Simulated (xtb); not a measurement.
**One shape, several levels: C2H10AlAs (SMILES C[AsH+](C)[AlH3-])**

We compute a comparison of 3 runs (GFN2-xTB, GFN0-xTB, GFN1-xTB) of C2H10AlAs. 

The calculation is run with xtb 6.7.1.

1 further run of the same task is left out (set aside as unsound or not needed).

## 1. The structure to begin with

C2H10AlAs: 14 atoms, total charge 0, spin state singlet. As SMILES, `C[AsH+](C)[AlH3-]`. One bond was lengthened or shortened from a relaxed shape.

Bond lengths: C1–As2 1.959 Å, As2–C3 1.959 Å, As2–Al4 2.623 Å, C1–H5 1.091 Å, C1–H6 1.090 Å, C1–H7 1.090 Å, As2–H8 1.507 Å, C3–H9 1.090 Å, C3–H10 1.255 Å, C3–H11 1.090 Å, Al4–H12 1.562 Å, Al4–H13 1.575 Å, Al4–H14 1.575 Å. Some angles: C1–As2–C3 98.6°, C1–As2–Al4 105.8°, C3–As2–Al4 105.7°, C1–As2–H8 96.6°, C3–As2–H8 96.7°, Al4–As2–H8 145.1°, As2–C1–H5 108.0°, As2–C1–H6 111.6°, As2–C1–H7 110.5°, As2–C3–H9 111.6°.

## 2. Energy and gradient at GFN2-xTB (run 1)

Input file struc.xyz:

```xyz
14
C2H10AlAs
C     -1.26409     1.20441    -0.55920
As    -0.51965     0.00425     0.79814
C      1.22955     0.85778     1.01778
Al    -0.05354    -2.26538    -0.43236
H     -0.79228     0.96739    -1.51448
H     -1.07669     2.25066    -0.31599
H     -2.33747     1.04514    -0.66280
H     -1.18115     0.65346     1.98679
H      1.14106     1.94216     1.08974
H      1.93174     0.56570     0.01921
H      1.73082     0.47722     1.90772
H     -0.77144    -3.31334     0.47668
H      1.51075    -2.10157    -0.34809
H     -0.73856    -1.79245    -1.76949
```

Started as:

```
$ xtb struc.xyz --grad --gfn 2 --parallel 1 | tee out.txt
```

Standard output:

```text
* xtb version 6.7.1
[...]
          :  # basis functions                  38          :
[...]
          :  # electrons                        26          :
[...]
          :  Hamiltonian                  GFN2-xTB          :
[...]
          :  net charge                          0          :
          :  unpaired electrons                  0          :
[...]
   *** convergence criteria satisfied after 14 iterations ***
[...]
         ::                     SUMMARY                     ::
         :::::::::::::::::::::::::::::::::::::::::::::::::::::
         :: total energy             -12.799766550393 Eh    ::
         :: gradient norm              0.076726439761 Eh/a0 ::
         :: HOMO-LUMO gap              5.137092506999 eV    ::
         ::.................................................::
         :: SCC energy               -12.923492480119 Eh    ::
         :: -> isotropic ES            0.035146701717 Eh    ::
         :: -> anisotropic ES          0.009842373272 Eh    ::
         :: -> anisotropic XC         -0.000138956835 Eh    ::
         :: -> dispersion             -0.009234678864 Eh    ::
         :: repulsion energy           0.123725929726 Eh    ::
         :: add. restraining           0.000000000000 Eh    ::
         :: total charge               0.000000000000 e     ::
         :::::::::::::::::::::::::::::::::::::::::::::::::::::
[...]
        13        2.0000           -0.3913736             -10.6498 (HOMO)
        14                         -0.2025889              -5.5127 (LUMO)
[...]
     #   Z          covCN         q      C6AA      α(0)
     1   6          3.693    -0.128    23.159     6.885
     2  33          3.648     0.039   213.044    26.747
     3   6          3.605    -0.115    23.310     6.978
     4  13          3.460     0.395    92.772    19.627
     5   1          0.926     0.069     2.096     2.264
     6   1          0.925     0.065     2.147     2.291
     7   1          0.925     0.064     2.153     2.294
     8   1          0.971    -0.003     3.104     2.753
     9   1          0.925     0.069     2.095     2.264
    10   1          0.836     0.056     2.275     2.365
    11   1          0.925     0.068     2.112     2.273
    12   1          0.878    -0.190    10.133     4.983
    13   1          0.874    -0.194    10.387     5.046
    14   1          0.874    -0.194    10.446     5.060
[...]
molecular dipole:
                 x           y           z       tot (Debye)
 q only:        0.019       1.343       0.317
   full:        0.027       1.662       0.327       4.305
molecular quadrupole (traceless):
[...]
          | TOTAL ENERGY              -12.799766550393 Eh   |
          | GRADIENT NORM               0.076726439761 Eh/α |
          | HOMO-LUMO GAP               5.137092506999 eV   |
           -------------------------------------------------
[...]
```

Standard error:

```text
normal termination of xtb
```

Run time: 0.038 s. Hardware: 1 thread of Arm Neoverse N1, shared host.

## 3. Energy and gradient at GFN0-xTB (run 2)

Input file mol.xyz:

```xyz
14
C2H10AlAs
C     -1.264093     1.204406    -0.559199
As    -0.519653     0.004246     0.798141
C      1.229547     0.857776     1.017781
Al    -0.053543    -2.265384    -0.432359
H     -0.792283     0.967386    -1.514479
H     -1.076693     2.250656    -0.315989
H     -2.337473     1.045136    -0.662799
H     -1.181153     0.653456     1.986791
H      1.141057     1.942156     1.089741
H      1.931740     0.565700     0.019210
H      1.730817     0.477216     1.907721
H     -0.771443    -3.313344     0.476681
H      1.510747    -2.101574    -0.348089
H     -0.738563    -1.792454    -1.769489
```

Started as:

```
$ xtb mol.xyz --grad --json --gfn0 > out.txt 2> xtb.err
```

Standard output, shortened:

```text
* xtb version 6.7.1
[...]
[WARNING] Please study the warnings concerning your input carefully
-1- prog_main_parseArguments: The use of '--gfn0' is discouraged, please use '--gfn 0' next time
########################################################################
[...]
          :  # basis functions                  48          :
[...]
          :  # electrons                        26          :
[...]
 Zeroth order Hamiltonian       ...        0 min,  0.001 sec ( 11.970%)
[...]
         ::                     SUMMARY                     ::
         :::::::::::::::::::::::::::::::::::::::::::::::::::::
         :: total energy             -13.727017786919 Eh    ::
         :: gradient norm              0.082873001135 Eh/a0 ::
         :: HOMO-LUMO gap              5.360279183530 eV    ::
         ::.................................................::
         :: H0 energy                -13.823916679230 Eh    ::
         :: repulsion energy           0.133339704667 Eh    ::
         :: electrostat energy        -0.032677298679 Eh    ::
         :: -> Gsolv                   0.000000000000 Eh    ::
         ::    -> Gsasa                0.000000000000 Eh    ::
         ::    -> Gshift               0.000000000000 Eh    ::
         :: dispersion energy         -0.003763513678 Eh    ::
         :: short-range corr.          0.000000000000 Eh    ::
         :: add. restraining           0.000000000000 Eh    ::
         :: total charge               0.000000000000 e     ::
         :::::::::::::::::::::::::::::::::::::::::::::::::::::
[...]
        13        2.0000           -0.4331995             -11.7880 (HOMO)
        14                         -0.2362129              -6.4277 (LUMO)
[...]
          | TOTAL ENERGY              -13.727017786919 Eh   |
          | GRADIENT NORM               0.082873001135 Eh/α |
          | HOMO-LUMO GAP               5.360279183530 eV   |
           -------------------------------------------------
[...]
```

Standard error:

```text
normal termination of xtb
```

It took 0.03 s on 1 thread of Arm Neoverse N1, shared host.

## 4. Energy and gradient at GFN1-xTB (run 3)

Input file input.inp:

```
$chrg 0
$spin 0
$end
```

Input file in.coord:

```
$coord angs
    -1.2640930     1.2044060    -0.5591990  C
    -0.5196530     0.0042460     0.7981410  As
     1.2295470     0.8577760     1.0177810  C
    -0.0535430    -2.2653840    -0.4323590  Al
    -0.7922830     0.9673860    -1.5144790  H
    -1.0766930     2.2506560    -0.3159890  H
    -2.3374730     1.0451360    -0.6627990  H
    -1.1811530     0.6534560     1.9867910  H
     1.1410570     1.9421560     1.0897410  H
     1.9317400     0.5657000     0.0192100  H
     1.7308170     0.4772160     1.9077210  H
    -0.7714430    -3.3133440     0.4766810  H
     1.5107470    -2.1015740    -0.3480890  H
    -0.7385630    -1.7924540    -1.7694890  H
$end
```

Started as:

```
$ xtb in.coord --grad --input input.inp --gfn 1 | tee out.txt
```

Standard output:

```text
* xtb version 6.7.1
[...]
          :  # basis functions                  48          :
[...]
          :  # electrons                        26          :
[...]
          :  Hamiltonian                  GFN1-xTB          :
[...]
          :  net charge                          0          :
          :  unpaired electrons                  0          :
[...]
   *** convergence criteria satisfied after 11 iterations ***
[...]
         ::                     SUMMARY                     ::
         :::::::::::::::::::::::::::::::::::::::::::::::::::::
         :: total energy             -13.249447251629 Eh    ::
         :: gradient norm              0.084892081924 Eh/a0 ::
         :: HOMO-LUMO gap              5.628621573217 eV    ::
         ::.................................................::
         :: SCC energy               -13.360504478807 Eh    ::
         :: -> electrostatic           0.015120446114 Eh    ::
         :: repulsion energy           0.116188218769 Eh    ::
         :: dispersion energy         -0.005130991591 Eh    ::
         :: halogen bond corr.         0.000000000000 Eh    ::
         :: add. restraining           0.000000000000 Eh    ::
         :: total charge              -0.000000000000 e     ::
         :::::::::::::::::::::::::::::::::::::::::::::::::::::
[...]
        13        2.0000           -0.4267983             -11.6138 (HOMO)
        14                         -0.2199502              -5.9852 (LUMO)
[...]
     #   Z sym  total        # sym  WBO       # sym  WBO       # sym  WBO
 ---------------------------------------------------------------------------
     1   6      3.996 --     2      1.005     6      0.979     7      0.976
                             5      0.971
     2  33      3.445 --     3      1.015     1      1.005     8      0.934
                             4      0.376
     3   6      3.995 --     2      1.015     9      0.982    11      0.979
                            10      0.949
     4  13      3.056 --    12      0.873    14      0.852    13      0.852
                             2      0.376
     5   1      1.001 --     1      0.971
     6   1      0.999 --     1      0.979
     7   1      0.999 --     1      0.976
     8   1      1.002 --     2      0.934
     9   1      1.001 --     3      0.982
[...]
          | TOTAL ENERGY              -13.249447251629 Eh   |
          | GRADIENT NORM               0.084892081924 Eh/α |
          | HOMO-LUMO GAP               5.628621573217 eV   |
           -------------------------------------------------
[...]
```

Standard error:

```text
normal termination of xtb
```

It took 0.042 s on 1 thread of Arm Neoverse N1, shared host.

## 5. Overview of the runs

```csv
run,level,energy (Eh),dipole moment (D),HOMO energy (eV),LUMO energy (eV),wall time
1,GFN2-xTB,-12.799767,4.30,-10.65,-5.51,0.038 s
2,GFN0-xTB,-13.727018,5.00,-11.79,-6.43,0.03 s
3,GFN1-xTB,-13.249447,4.34,-11.61,-5.99,0.042 s
```

## 6. Results

| quantity | value |
| --- | --- |
| run 3: total energy | -13.24945 Eh |
| run 3: dipole moment | 4.34 D |
| run 3: HOMO energy | -11.61 eV |
| run 3: LUMO energy | -5.99 eV |
| run 3: HOMO–LUMO gap | 5.63 eV |
| run 3: dispersion energy | -13.47 kJ/mol |
| run 3: largest force on an atom | 3.304 eV/Å |

In words: The dipole moment (its size) runs from 4.30 D (GFN2-xTB) to 5.00 D (GFN0-xTB). The HOMO–LUMO gap runs from 5.14 eV (GFN2-xTB) to 5.63 eV (GFN1-xTB). Force-field and semi-empirical energies have zeros of their own, so their totals don't compare. All runs together took 0.11 s, the longest 0.042 s.
